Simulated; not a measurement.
**SnPbSe2: what a guessed cell relaxes into**

The task: take a trial cell of SnPbSe2 to zero force and stress.

Program: an electronic-structure code. Level of theory: DFT PBE, scalar-relativistic, plane waves, PAW. These are calculated values, not measurements.

## 1. Starting point

The structure is hexagonal, space group P-6m2 (No. 187). The conventional cell has a = 3.196 Å, b = 3.196 Å, c = 7.040 Å, α = 90.00°, β = 90.00°, γ = 120.00°. Around Sn (site symmetry -6m2) lie 6 Se at 2.69 Å. Around Pb (site symmetry -6m2) lie 6 Se at 2.42 Å. Around Se (site symmetry 3m) lie 3 Pb at 2.42 Å and 3 Sn at 2.69 Å.

Coordinates:

```xyz
4
Lattice="3.1959 0.0000 0.0000 -1.5979 2.7677 0.0000 0.0000 0.0000 7.0399" Properties=species:S:1:pos:R:3 pbc="T T T"
Sn    0.0000    0.0000    3.5200
Pb    0.0000    0.0000    0.0000
Se    0.0000    1.8451    5.4774
Se    0.0000    1.8451    1.5625
```

The cell is invented: Sn between sheets of the MoSe2 type, stage 1 (P-6m2, No. 187). The dimensions are guesses.

## 2. The guess as it stands, on a coarse mesh

Input file input.yaml:

```yaml
crystal:
  lattice:
    - [3.195885, 0.0, 0.0]
    - [-1.5979425, 2.7677176, 0.0]
    - [0.0, 0.0, 7.03994924]
  atoms:
    - { symbol: Sn, position: [0.0, 0.0, 0.5] }
    - { symbol: Pb, position: [0.0, 0.0, 0.0] }
    - { symbol: Se, position: [0.33333333, 0.66666667, 0.77804633] }
    - { symbol: Se, position: [0.33333333, 0.66666667, 0.22195367] }
basis:
  ecutwfc: 420
kpoints:
  mp_grid: { grid: [6, 6, 4] }
hamiltonian:
  xc: pbe
scf:
  occupations: { method: gaussian, width: 0.1 }
  lower_state_search: "off"
output:
  forces: true
  stress: true
  eigenvalues: true
```

Run with:

```console
dft run input.yaml --threads 1 --pin off --max-ram 2560MiB --backend cpu --events-out ev --progress --plain --runs-dir out
```

What it wrote, shortened:

```text
Warning: RAYON_NUM_THREADS=1 ignored (pool sized by the plan → 1); use --threads N
[...]
Pseudopotentials: kind: paw
Pseudopotential: Sn, paw, valence charge 14, recommended cutoff 420 eV (normal), Sn.paw
Pseudopotential: Pb, paw, valence charge 14, recommended cutoff 420 eV (normal), Pb.paw
Pseudopotential: Se, paw, valence charge 16, recommended cutoff 420 eV (normal), Se.paw
Functional definition: PBE
[...]
Crystal: 4 atoms, lattice volume = 62.271 Å³
Basis set: ecut = 420 eV, 1199 PW (Γ), exchange–correlation on 48×48×96 points (8 copies of the dense FFT grid, shifted against one another)
Bands: 36, of which v1, the nominal top of the filled ones, is band 30 counted from 1 (29 counted from 0)
[...]
SCF converged after 8 iterations
Free energy (F): -28859.422596 eV
[...]
E sigma→0 (E₀):  -28859.416330 eV
Entropy (-TS):   -0.012530 eV (-3.133 meV/atom)
Fermi energy:    20.188734 eV
[...]
--- Forces (eV/Å), atoms counted from 1 ---
  atom   1  Sn    -0.00000000     0.00000000    -0.00000000
  atom   2  Pb     0.00000000     0.00000000    -0.00000000
  atom   3  Se     0.00000000    -0.00000000    -7.45901794
  atom   4  Se    -0.00000000    -0.00000000     7.45901794
[...]
--- Stress (GPa, compression-positive) ---
       97.061094      -0.000000      -0.000000
       -0.000000      97.061094      -0.000000
       -0.000000      -0.000000     130.490713
  P = ⅓ Tr σ = 108.2043 GPa (1082.043 kbar)
--- Band table (eV; the first three rows and the last of 21) ---
[...]
```

It took 8.9 s on 1 thread of Arm Neoverse N1, shared host; peak memory 0.33 GiB.

Read-out: pressure 108.2 GPa, largest force 7.46 eV/Å, gap on this mesh none (metal). A cheap, loose relaxation comes first.

## 3. A loose first relaxation

Changes to input.yaml since step 2:

```diff
@@ -23 +23,6 @@
   eigenvalues: true
+relax:
+  adjacent_minimum: "off"
+  f_tol: 0.04
+  max_steps: 70
+  cell: { stress_tol: 0.4 }
```

Run with:

```console
dft run input.yaml --threads 1 --pin off --max-ram 2560MiB --backend cpu --events-out ev --progress --plain --runs-dir out
```

What it wrote:

```text
Warning: RAYON_NUM_THREADS=1 ignored (pool sized by the plan → 1); use --threads N
Engine: dft, aarch64-unknown-linux-gnu
[... 5 set-up lines as earlier in the session ...]
  parameter kappa = 0.804
  parameter beta = 0.06672455060314922
  exchange = pbe_x(kappa = kappa, mu = beta*pi^2/3)
  correlation = pbe_c(beta = beta)
Crystal: 4 atoms, lattice volume = 62.271 Å³
Basis set: ecut = 420 eV, 1199 PW (Γ), exchange–correlation on 48×48×96 points (8 copies of the dense FFT grid, shifted against one another)
Bands: 36, of which v1, the nominal top of the filled ones, is band 30 counted from 1 (29 counted from 0)
Symmetry: 12 space group operations
Space group: P-6m2 (ITA 187), of the structure as read, at distance tolerance 4.0e-5 Å
k-points: 21 of 144 (time reversal used)
Non-local potential: Sn, projectors of the file, l = 0: 2, l = 1: 2, l = 2: 2, l = 3: 2
Non-local potential: Pb, projectors of the file, l = 0: 2, l = 1: 2, l = 2: 2, l = 3: 2
Non-local potential: Se, projectors of the file, l = 0: 2, l = 1: 2, l = 2: 3, l = 3: 1
PAW form: soft (Blöchl's): semilocal exchange-correlation on the pseudo side does not see the compensation charge
PAW one-centre angular grid: Sn, 590 points (default); XC on 64 Gauss nodes
PAW one-centre angular grid: Pb, 590 points (default); XC on 64 Gauss nodes
PAW one-centre angular grid: Se, 590 points (default); XC on 64 Gauss nodes
Initial density: superposition of atomic densities (neutral atoms: chi_scale 0, normalization atom), corrected by the library's trained network
Initial wavefunctions: pseudopotential atomic-orbital guess
Functional: x = pbe(κ = 0.804, μ = 0.2195149727645171), c = pbe(β = 0.06672455060314922)
SCF iter   1: F=—  HF=-28859.426835 eV  |F-HF|=—  |Δ(HF+E_count)|=         —  Δρ=6.10e-3  dr2=1.94e-2  ethr=1.77e-3  ⟨swp⟩=8.1  Hψ=3562  notcnv=0
preconditioner: auto → Kerker (q_TF=auto, 2.711 Å⁻¹)  [metal: Δε(μ)=0.025 eV  Ē_g=18.064 eV  σ=0.100 eV  W_gap=0.14  n_scr=24 (ndim 8)  ℏωp=29.8 eV  f_vac=0.000  D(μ)=2.55/eV (n_scr^D=24)]
SCF iter   2: F=—  HF=-28859.423646 eV  |F-HF|=—  |Δ(HF+E_count)|=   3.19e-3  Δρ=3.84e-3  dr2=8.99e-3  ethr=3.23e-5  ⟨swp⟩=2.0  Hψ=1062  notcnv=0  defer=4
SCF iter   3: F=—  HF=-28859.423171 eV  |F-HF|=—  |Δ(HF+E_count)|=   4.75e-4  Δρ=8.83e-4  dr2=9.34e-4  ethr=1.50e-5  ⟨swp⟩=2.0  Hψ=1360  notcnv=0  defer=4
SCF iter   4: F=—  HF=-28859.422621 eV  |F-HF|=—  |Δ(HF+E_count)|=   5.50e-4  Δρ=4.81e-4  dr2=3.37e-4  ethr=1.56e-6  ⟨swp⟩=2.0  Hψ=1359  notcnv=0  defer=4
SCF iter   5: F=—  HF=-28859.422583 eV  |F-HF|=—  |Δ(HF+E_count)|=   3.80e-5  Δρ=2.03e-4  dr2=2.29e-5  ethr=5.62e-7  ⟨swp⟩=3.0  Hψ=1464  notcnv=0  defer=4
SCF iter   6: F=—  HF=-28859.422597 eV  |F-HF|=—  |Δ(HF+E_count)|=   1.36e-5  Δρ=5.07e-5  dr2=2.98e-6  ethr=3.81e-8  ⟨swp⟩=2.0  Hψ=1366  notcnv=0  defer=4
SCF iter   7: F=—  HF=-28859.422596 eV  |F-HF|=—  |Δ(HF+E_count)|=   9.06e-7  Δρ=1.61e-5  dr2=2.20e-7  ethr=4.97e-9  ⟨swp⟩=2.0  Hψ=1157  notcnv=0  defer=4
SCF iter   8: F=-28859.422596 eV  HF=-28859.422596 eV  |F-HF|=2.25e-8  |Δ(HF+E_count)|=   3.59e-8  Δρ=4.98e-6  dr2=3.10e-8  ethr=1.67e-10  ⟨swp⟩=11.5  Hψ=3951  notcnv=0
SCF 1 converged in 8 iterations: F = -28859.422596 eV  dr2 = 3.10e-8
relax step   1: F+E_penalty+E_count = -28859.42259558 eV  Δ(F+E_penalty+E_count) = +0.000e0 eV  max|allowed force component| = 7.459e0 eV/Å  Δτ_max = 0.0000 Å  P = +108.204 GPa  Ω = 62.271 Å³  (8 SCF iters, dr2 threshold 1.00e-7 eV, accepted)
Crystal: 4 atoms, lattice volume = 70.319 Å³
Basis set: ecut = 420 eV, 1417 PW (Γ), exchange–correlation on 48×48×96 points (8 copies of the dense FFT grid, shifted against one another)
Initial density: handed on by an earlier stage of this run
Initial wavefunctions: those handed on with the density
iter 1 solved again at ethr=1.11e-3 eV; its pass at ethr=3.10e-3 eV (dr2=6.64e-1 eV) is discarded
SCF iter   1: F=—  HF=-28864.673619 eV  |F-HF|=—  |Δ(HF+E_count)|=         —  Δρ=1.22e-2  dr2=6.66e-1  ethr=1.11e-3  ⟨swp⟩=1.3  Hψ=4732  notcnv=0
preconditioner: auto → Kerker (q_TF=auto, 2.657 Å⁻¹)  [metal: Δε(μ)=0.021 eV  Ē_g=17.349 eV  σ=0.100 eV  W_gap=0.12  n_scr=24 (ndim 8)  ℏωp=28.0 eV  f_vac=0.000  D(μ)=2.78/eV (n_scr^D=24)]
SCF iter   2: F=—  HF=-28864.621390 eV  |F-HF|=—  |Δ(HF+E_count)|=   5.22e-2  Δρ=8.09e-3  dr2=3.29e-1  ethr=1.11e-3  ⟨swp⟩=2.3  Hψ=889  notcnv=0
SCF iter   3: F=—  HF=-28864.577457 eV  |F-HF|=—  |Δ(HF+E_count)|=   4.39e-2  Δρ=1.96e-3  dr2=8.52e-3  ethr=5.49e-4  ⟨swp⟩=3.0  Hψ=1062  notcnv=0
SCF iter   4: F=—  HF=-28864.572746 eV  |F-HF|=—  |Δ(HF+E_count)|=   4.71e-3  Δρ=1.25e-3  dr2=1.61e-3  ethr=1.42e-5  ⟨swp⟩=2.0  Hψ=1463  notcnv=0
SCF iter   5: F=—  HF=-28864.572468 eV  |F-HF|=—  |Δ(HF+E_count)|=   2.78e-4  Δρ=4.41e-4  dr2=1.40e-4  ethr=2.68e-6  ⟨swp⟩=3.0  Hψ=1398  notcnv=0
SCF iter   6: F=—  HF=-28864.572497 eV  |F-HF|=—  |Δ(HF+E_count)|=   2.83e-5  Δρ=1.25e-4  dr2=1.08e-5  ethr=2.34e-7  ⟨swp⟩=2.1  Hψ=996  notcnv=0
SCF iter   7: F=—  HF=-28864.572498 eV  |F-HF|=—  |Δ(HF+E_count)|=   1.48e-6  Δρ=3.35e-5  dr2=9.61e-7  ethr=1.80e-8  ⟨swp⟩=2.2  Hψ=1285  notcnv=0
SCF iter   8: F=-28864.572498 eV  HF=-28864.572498 eV  |F-HF|=9.13e-10  |Δ(HF+E_count)|=   2.12e-7  Δρ=1.04e-5  dr2=7.23e-8  ethr=6.67e-10  ⟨swp⟩=8.5  Hψ=3714  notcnv=0
SCF 2 converged in 8 iterations: F = -28864.572498 eV  dr2 = 7.23e-8
relax step   2: F+E_penalty+E_count = -28864.57249837 eV  Δ(F+E_penalty+E_count) = -5.150e0 eV  max|allowed force component| = 3.301e0 eV/Å  Δτ_max = 0.0922 Å  P = +60.184 GPa  Ω = 70.319 Å³  energy of the carried Pulay correction = -3.603e-3 eV  (8 SCF iters, dr2 threshold 4.00e-7 eV, accepted)
Crystal: 4 atoms, lattice volume = 80.189 Å³
Basis set: ecut = 420 eV, 1555 PW (Γ), exchange–correlation on 48×48×96 points (8 copies of the dense FFT grid, shifted against one another)
iter 1 solved again at ethr=6.33e-4 eV; its pass at ethr=3.10e-3 eV (dr2=3.80e-1 eV) is discarded
SCF iter   1: F=—  HF=-28867.588624 eV  |F-HF|=—  |Δ(HF+E_count)|=         —  Δρ=8.49e-3  dr2=3.82e-1  ethr=6.33e-4  ⟨swp⟩=1.1  Hψ=4698  notcnv=0
preconditioner: auto → Kerker (q_TF=auto, 2.600 Å⁻¹)  [metal: Δε(μ)=0.094 eV  Ē_g=16.671 eV  σ=0.100 eV  W_gap=0.50  n_scr=24 (ndim 8)  ℏωp=26.2 eV  f_vac=0.000  D(μ)=2.19/eV (n_scr^D=10)]
SCF iter   2: F=—  HF=-28867.559702 eV  |F-HF|=—  |Δ(HF+E_count)|=   2.89e-2  Δρ=5.66e-3  dr2=1.87e-1  ethr=6.33e-4  ⟨swp⟩=2.1  Hψ=866  notcnv=0
SCF iter   3: F=—  HF=-28867.538778 eV  |F-HF|=—  |Δ(HF+E_count)|=   2.09e-2  Δρ=1.66e-3  dr2=5.24e-3  ethr=3.12e-4  ⟨swp⟩=3.3  Hψ=1521  notcnv=0
SCF iter   4: F=—  HF=-28867.533435 eV  |F-HF|=—  |Δ(HF+E_count)|=   5.34e-3  Δρ=1.01e-3  dr2=1.65e-3  ethr=8.74e-6  ⟨swp⟩=2.0  Hψ=1432  notcnv=0
SCF iter   5: F=—  HF=-28867.533228 eV  |F-HF|=—  |Δ(HF+E_count)|=   2.07e-4  Δρ=2.94e-4  dr2=1.18e-4  ethr=2.75e-6  ⟨swp⟩=2.0  Hψ=1376  notcnv=0
SCF iter   6: F=—  HF=-28867.533164 eV  |F-HF|=—  |Δ(HF+E_count)|=   6.40e-5  Δρ=8.66e-5  dr2=7.94e-6  ethr=1.97e-7  ⟨swp⟩=2.0  Hψ=1377  notcnv=0
SCF iter   7: F=—  HF=-28867.533165 eV  |F-HF|=—  |Δ(HF+E_count)|=   6.02e-7  Δρ=2.82e-5  dr2=9.29e-7  ethr=1.32e-8  ⟨swp⟩=2.0  Hψ=942  notcnv=0
SCF iter   8: F=-28867.533165 eV  HF=-28867.533165 eV  |F-HF|=2.33e-9  |Δ(HF+E_count)|=   1.64e-7  Δρ=9.87e-6  dr2=8.16e-8  ethr=6.67e-10  ⟨swp⟩=8.0  Hψ=3802  notcnv=0
SCF 3 converged in 8 iterations: F = -28867.533165 eV  dr2 = 8.16e-8
relax step   3: F+E_penalty+E_count = -28867.53316506 eV  Δ(F+E_penalty+E_count) = -2.961e0 eV  max|allowed force component| = 1.716e0 eV/Å  Δτ_max = 0.0488 Å  P = +31.204 GPa  Ω = 80.189 Å³  energy of the carried Pulay correction = -7.470e-3 eV  (8 SCF iters, dr2 threshold 4.00e-7 eV, accepted)
[... from here on, the SCF cycles and remarks between the steps are left out ...]
relax step   4: F+E_penalty+E_count = -28869.05984259 eV  Δ(F+E_penalty+E_count) = -1.527e0 eV  max|allowed force component| = 8.734e-1 eV/Å  Δτ_max = 0.0472 Å  P = +15.135 GPa  Ω = 90.120 Å³  energy of the carried Pulay correction = -1.086e-2 eV  (8 SCF iters, dr2 threshold 4.00e-7 eV, accepted)
relax step   5: F+E_penalty+E_count = -28869.71644918 eV  Δ(F+E_penalty+E_count) = -6.566e-1 eV  max|allowed force component| = 2.874e-1 eV/Å  Δτ_max = 0.0413 Å  P = +5.845 GPa  Ω = 99.118 Å³  energy of the carried Pulay correction = -1.359e-2 eV  (8 SCF iters, dr2 threshold 4.00e-7 eV, accepted)
relax step   6: F+E_penalty+E_count = -28869.87225549 eV  Δ(F+E_penalty+E_count) = -1.558e-1 eV  max|allowed force component| = 1.381e-3 eV/Å  Δτ_max = 0.0207 Å  P = +0.825 GPa  Ω = 105.876 Å³  energy of the carried Pulay correction = -1.545e-2 eV  (6 SCF iters, dr2 threshold 4.00e-7 eV, accepted)
relax step   7: F+E_penalty+E_count = -28869.88027401 eV  Δ(F+E_penalty+E_count) = -8.019e-3 eV  max|allowed force component| = 5.439e-3 eV/Å  Δτ_max = 0.0033 Å  P = -0.180 GPa  Ω = 106.850 Å³  energy of the carried Pulay correction = -1.571e-2 eV  (6 SCF iters, dr2 threshold 4.00e-7 eV, accepted)
relax step   8: F+E_penalty+E_count = -28869.88074852 eV  Δ(F+E_penalty+E_count) = -4.745e-4 eV  max|allowed force component| = 2.728e-3 eV/Å  Δτ_max = 0.0008 Å  P = +0.000 GPa  Ω = 106.675 Å³  energy of the carried Pulay correction = -1.566e-2 eV  (6 SCF iters, dr2 threshold 4.00e-7 eV, accepted)
relax step   9: F+E_penalty+E_count = -28870.11744042 eV  Δ(F+E_penalty+E_count) = -2.367e-1 eV  max|allowed force component| = 8.803e-3 eV/Å  Δτ_max = 0.0000 Å  P = +3.731 GPa  Ω = 106.675 Å³  stress off target by 4.59e0 GPa  SCF on the basis re-selected at this cell (its energy is not comparable with the rows above)  (7 SCF iters)
relax step  10: F+E_penalty+E_count = -28870.23437809 eV  Δ(F+E_penalty+E_count) = -1.169e-1 eV  max|allowed force component| = 7.293e-2 eV/Å  Δτ_max = 0.0044 Å  P = +1.681 GPa  Ω = 111.908 Å³  energy of the carried Pulay correction = -7.029e-4 eV  (6 SCF iters, dr2 threshold 4.00e-7 eV, accepted)
relax step  11: F+E_penalty+E_count = -28870.27544634 eV  Δ(F+E_penalty+E_count) = -4.107e-2 eV  max|allowed force component| = 5.734e-2 eV/Å  Δτ_max = 0.0277 Å  P = -0.650 GPa  Ω = 119.453 Å³  energy of the carried Pulay correction = -1.684e-3 eV  (6 SCF iters, dr2 threshold 4.00e-7 eV, accepted)
relax step  12: F+E_penalty+E_count = -28870.28056132 eV  Δ(F+E_penalty+E_count) = -5.115e-3 eV  max|allowed force component| = 7.280e-3 eV/Å  Δτ_max = 0.0092 Å  P = -0.026 GPa  Ω = 117.504 Å³  energy of the carried Pulay correction = -1.433e-3 eV  (5 SCF iters, dr2 threshold 4.00e-7 eV, accepted)
Basis set: ecut = 420 eV, 2265 PW (Γ), exchange–correlation on 60×60×108 points (8 copies of the dense FFT grid, shifted against one another)
iter 1 solved again at ethr=1.16e-7 eV; its pass at ethr=3.10e-3 eV (dr2=6.94e-5 eV) is discarded
SCF iter   1: F=—  HF=-28870.270173 eV  |F-HF|=—  |Δ(HF+E_count)|=         —  Δρ=7.83e-4  dr2=2.48e-5  ethr=1.16e-7  ⟨swp⟩=3.2  Hψ=5286  notcnv=0
preconditioner: auto → Resta (q_TF=auto, 2.439 Å⁻¹)  ε∞=3.0  [insulator: Δε(μ)=0.266 eV  Ē_g=15.244 eV  σ=0.100 eV  W_gap=0.76  n_scr=36 (ndim 8)  ℏωp=21.7 eV  f_vac=0.042  D(μ)=0.27/eV (n_scr^D=0)  ε∞_Penn≈3.0]
SCF iter   2: F=—  HF=-28870.278833 eV  |F-HF|=—  |Δ(HF+E_count)|=   8.66e-3  Δρ=3.95e-4  dr2=4.82e-6  ethr=4.13e-8  ⟨swp⟩=2.1  Hψ=964  notcnv=0
SCF iter   3: F=—  HF=-28870.281579 eV  |F-HF|=—  |Δ(HF+E_count)|=   2.75e-3  Δρ=9.80e-5  dr2=3.77e-7  ethr=8.04e-9  ⟨swp⟩=3.0  Hψ=1434  notcnv=0
SCF iter   4: F=—  HF=-28870.281754 eV  |F-HF|=—  |Δ(HF+E_count)|=   1.75e-4  Δρ=1.29e-5  dr2=2.89e-8  ethr=6.29e-10  ⟨swp⟩=2.0  Hψ=1386  notcnv=0
SCF iter   5: F=—  HF=-28870.281756 eV  |F-HF|=—  |Δ(HF+E_count)|=   2.85e-6  Δρ=1.98e-6  dr2=6.07e-9  ethr=4.82e-11  ⟨swp⟩=2.0  Hψ=1384  notcnv=0
SCF iter   6: F=-28870.281756 eV  HF=-28870.281756 eV  |F-HF|=4.29e-10  |Δ(HF+E_count)|=   2.76e-8  Δρ=6.35e-7  dr2=1.06e-9  ethr=4.27e-12  ⟨swp⟩=4.3  Hψ=2456  notcnv=0
SCF 13 converged in 6 iterations: F = -28870.281756 eV  dr2 = 1.06e-9
relax step  13: F+E_penalty+E_count = -28870.28175648 eV  Δ(F+E_penalty+E_count) = -1.195e-3 eV  max|allowed force component| = 7.661e-3 eV/Å  Δτ_max = 0.0000 Å  P = -0.033 GPa  Ω = 117.504 Å³  stress off target by 1.30e-1 GPa  SCF on the basis re-selected at this cell (its energy is not comparable with the rows above)  (6 SCF iters)
basis re-selected at this cell: Δ(F+E_penalty+E_count) = -1.195e-3 eV, ΔP = -0.007 GPa vs the last step (what re-selecting the basis moved, of the pressure what is left beyond the Pulay correction that the steps carried, after the strain that the cell walked since its last selection, with what the two solves' SCF thresholds leave and, on support functions, any second-order correction that the steps lacked; it is no measure of the basis error at this ecutwfc). The dense FFT grid was sized anew with the basis: this SCF ran on 30×30×54 points, the steps before it on 27×27×54, so part of this shift can come from that change (see relax.cell in the input reference). This SCF's stress stands 1.30e-1 GPa from its target on what of the cell is left free (relax.cell.stress_tol is 4.00e-1 GPa) and its largest allowed force component is 7.66e-3 eV/Å (relax.f_tol is 4.00e-2 eV/Å): within both
SCF converged after 6 iterations
Free energy (F): -28870.281756 eV
Harris-Foulkes:  -28870.281756 eV  (|F-HF|=4.29e-10)
Internal energy: -28870.280390 eV  (E = F + TS)
E sigma→0 (E₀):  -28870.281073 eV
Entropy (-TS):   -0.001367 eV (-0.342 meV/atom)
Fermi energy:    8.367141 eV
--- Per-component energies (eV) ---
  E_band       = -935.840677
  E_kinetic    = 707.401897
  E_local      = -7058.032497  (includes V_loc(G=0)·N_el)
  E_nonlocal   = -874.683285
  E_hartree    = 3478.202683
  E_xc         = -812.396734
  E_vxc        = -424.930787  (∫ρ·V_xc dr)
  E_paw        = -18358.304255  (= ΣΔE_a)
  E_vpaw       = -242.001994  (= ΣTr[D̂ρ^β])
  E_aug_tail   = -0.001102  (compensation charges beyond the density's cutoff)
  E_ewald      = -5952.467097
  E_smearing   = -0.001367  (= −TS)
  E_closure    = -0.000000  (closes the sum)
  Σ components = -28870.281756   (vs F -28870.281756, Δ=0.00e0)
--- Forces (eV/Å), atoms counted from 1 ---
  atom   1  Sn    -0.00000000     0.00000000    -0.00000000
  atom   2  Pb    -0.00000000     0.00000000    -0.00000000
  atom   3  Se     0.00000000    -0.00000000    -0.00766089
  atom   4  Se    -0.00000000    -0.00000000     0.00766089
  max |Σ_I F_I| component: 9.95e-17 eV/Å
--- Stress (GPa, compression-positive) ---
        0.015714      -0.000000       0.000000
        0.000000       0.015714       0.000000
        0.000000       0.000000      -0.130117
  P = ⅓ Tr σ = -0.0329 GPa (-0.329 kbar)
--- Band table (eV; the first three rows and the last of 21) ---
  k-point 0: bands = ["-38.8695", "-38.8691", "-38.8681", "-38.8681", "-38.8681", "-38.8681", "-38.8605", "-38.8605", "-38.8605", "-38.8605", "-13.2242", "-13.2242", "-13.1991", "-13.1908", "-13.1908", "-8.6986", "-8.6986", "-8.6578", "-8.6337", "-8.6337", "-5.0169", "-4.1757", "-0.4059", "2.3466", "6.0621", "6.7519", "6.7519", "7.4432", "7.4432", "8.7103", "8.9978", "11.2712", "11.2712", "11.5938", "11.5938", "13.0214"]
  k-point 1: bands = ["-38.8694", "-38.8691", "-38.8681", "-38.8681", "-38.8681", "-38.8681", "-38.8605", "-38.8605", "-38.8605", "-38.8605", "-13.2242", "-13.2242", "-13.1990", "-13.1908", "-13.1908", "-8.6986", "-8.6986", "-8.6578", "-8.6338", "-8.6338", "-4.9216", "-4.3374", "-0.1088", "1.9846", "6.3229", "6.8351", "6.8351", "7.3272", "7.3272", "7.7801", "10.1568", "11.3005", "11.3005", "11.6380", "11.6380", "12.8929"]
  k-point 2: bands = ["-38.8694", "-38.8692", "-38.8681", "-38.8681", "-38.8681", "-38.8681", "-38.8605", "-38.8605", "-38.8605", "-38.8605", "-13.2242", "-13.2242", "-13.1990", "-13.1908", "-13.1908", "-8.6986", "-8.6986", "-8.6577", "-8.6338", "-8.6338", "-4.6834", "-4.6371", "0.3072", "1.5114", "6.8721", "7.0067", "7.0067", "7.0104", "7.1239", "7.1239", "11.3317", "11.3317", "11.4262", "11.6762", "11.6762", "11.8319"]
  k-point 20: bands = ["-38.8693", "-38.8691", "-38.8681", "-38.8681", "-38.8681", "-38.8681", "-38.8604", "-38.8604", "-38.8604", "-38.8604", "-13.2181", "-13.2136", "-13.2017", "-13.1967", "-13.1887", "-8.6874", "-8.6815", "-8.6687", "-8.6537", "-8.6258", "-3.8226", "-3.7874", "0.1896", "1.4148", "4.7113", "4.8128", "5.2072", "5.3694", "6.0590", "6.6455", "9.6734", "9.8727", "12.1869", "12.2228", "12.2653", "12.2845"]
--- Relaxed structure (11 steps of the walk, 11 accepted, 2 SCFs on fresh bases) ---
  F+E_penalty+E_count = -28870.28175648 eV   max|allowed force component| = 7.661e-3 eV/Å   (the final SCF, on the basis selected at the relaxed cell)
  cell:  # Å, volume = 117.5042 Å³
    - [4.158513082648104, -5.900938344213477e-33, -2.4582789449680365e-17]
    - [-2.079256541324052, 3.6013779715431946, 1.2291394724840183e-17]
    - [-5.415138211403055e-17, -1.995412362330585e-34, 7.845969641704876]
  atoms:
    - { symbol: Sn, position: [-1.850371700815422e-17, -9.251858607474687e-18, 0.49999999999999994] }
    - { symbol: Pb, position: [-1.850371700815422e-17, -9.251858607474686e-18, -1.270558581897588e-19] }
    - { symbol: Se, position: [0.33333333333333326, 0.6666666666666665, 0.7441807291375834] }
    - { symbol: Se, position: [0.33333333333333326, 0.6666666666666665, 0.25581927086241646] }
```

Wall time 2.6 min (1 thread of Arm Neoverse N1, shared host); peak memory 0.4 GiB.

Step by step:

| step | energy from step 1 (eV/cell) | largest force component (eV/Å) | pressure (GPa) | volume (Å³) |
| --- | --- | --- | --- | --- |
| 1 | 0.0000 | 7.4590 | 108.20 | 62.27 |
| 2 | -5.1499 | 3.3005 | 60.18 | 70.32 |
| 3 | -8.1106 | 1.7162 | 31.20 | 80.19 |
| 4 | -9.6372 | 0.8734 | 15.14 | 90.12 |
| 5 | -10.2939 | 0.2874 | 5.84 | 99.12 |
| 6 | -10.4497 | 0.0014 | 0.82 | 105.88 |
| 7 | -10.4577 | 0.0054 | -0.18 | 106.85 |
| 8 | -10.4582 | 0.0027 | 0.00 | 106.68 |
| 9 | -10.6948 | 0.0088 | 3.73 | 106.68 |
| 10 | -10.8118 | 0.0729 | 1.68 | 111.91 |
| 11 | -10.8528 | 0.0573 | -0.65 | 119.45 |
| 12 | -10.8580 | 0.0073 | -0.03 | 117.50 |
| 13 | -10.8592 | 0.0077 | -0.03 | 117.50 |

Step 1 is the start. Steps 9, 13 each repeat the geometry before them on a plane-wave basis chosen anew, so the energy can jump there without any move.

|  | before | after | change |
| --- | --- | --- | --- |
| a (Å) | 3.196 | 4.159 | +30.1 % |
| b (Å) | 3.196 | 4.159 | +30.1 % |
| c (Å) | 7.040 | 7.846 | +11.4 % |
| volume (Å³/atom) | 15.57 | 29.38 | +88.7 % |
| shortest distance (Å) | 2.418 | 3.072 | +27.0 % |
| space group (0.01 Å) | P-6m2 | P-6m2 | same |

Forces and stress were held to the start's 12 operations: a distortion of lower symmetry was not tested.

(Part 1 of 2 ends here.)
